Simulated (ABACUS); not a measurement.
**NaTb2Sc2FeO9 in ABACUS: the effect of strain along c**

Crystal: NaTb2Sc2FeO9.

```
Tb Fe Sc Na O
1.0
     3.86027    0.00000    0.00000
     0.00000    3.86027    0.00000
     0.00000    0.00000   11.66168
Tb Fe Sc Na O
2 1 2 1 9
Cartesian
  0.0000 0.0000 9.5745
  0.0000 0.0000 2.0872
  1.9301 1.9301 0.0000
  1.9301 1.9301 3.9357
  1.9301 1.9301 7.7260
  0.0000 0.0000 5.8308
  0.0000 1.9301 0.0000
  1.9301 0.0000 0.0000
  1.9301 1.9301 10.0019
  1.9301 1.9301 1.6598
  0.0000 1.9301 3.3574
  0.0000 1.9301 8.3043
  1.9301 0.0000 3.3574
  1.9301 0.0000 8.3043
  1.9301 1.9301 5.8308
```

The cell was built by a generator and needn't be a form met in nature.

The cell isn't the ideal one: cell strained by -0.06 along c.

Alike in all runs:

```yaml
Program: ABACUS 3.10.1
Task: relaxation of the atoms
Functional: PBE
Potentials_or_basis: PseudoDojo NC SR 0.4.1 PBE standard, lanthanides 3+ (f in core)
Cutoff: 1361 eV
Density_cutoff: 5442 eV
Basis: DZP LCAO (the cutoffs set its grid)
k_mesh: 5 × 5 × 2
Occupations: fermi-dirac, width 0.05 eV
Spin: collinear spin, ferromagnetic start
Starting_moments: "[0.0, 0.0, 3.0, 0.0, 0.0, 0.0, 0.0, 0.0, 0.0, 0.0, 0.0, 0.0, 0.0, 0.0, 0.0] μB"
Radial_cutoff_of_the_potentials_pseudo_rcut: 10 bohr
Optimiser: ASE BFGS
Force_threshold: 0.01 eV/Å
Max_steps: 60
Cell_moves: no
```

Each run relaxes the cell or the atoms first.

```csv
strain along c,moment (μB)
-0.06,?
-0.03,3.44
0,3.71
0.03,3.72
0.06,3.72
```

What does the run with strain along c -0.06 give?

Moment 2.94 μB.

Worked out: A parabola through the other rows of the moment, of slope 14.1 μB per unit of strain along c there, extrapolates to 3.10 μB, against the run's 2.94.

Caveats: the atomic orbitals were generated for these runs and aren't a published set; the magnetic or orbital state may not be the lowest; a cell with one magnetic atom can't hold antiferromagnetic order, which such compounds often take.

Time and hardware: 5 timed runs behind this (PBE relaxation; inputs of 15 atoms) took 4 to 11 min of wall time each (median 8.3 min), on 8 MPI ranks of Intel Xeon 6975P-C (Granite Rapids). The hosts were shared with other jobs, which can slow a run.
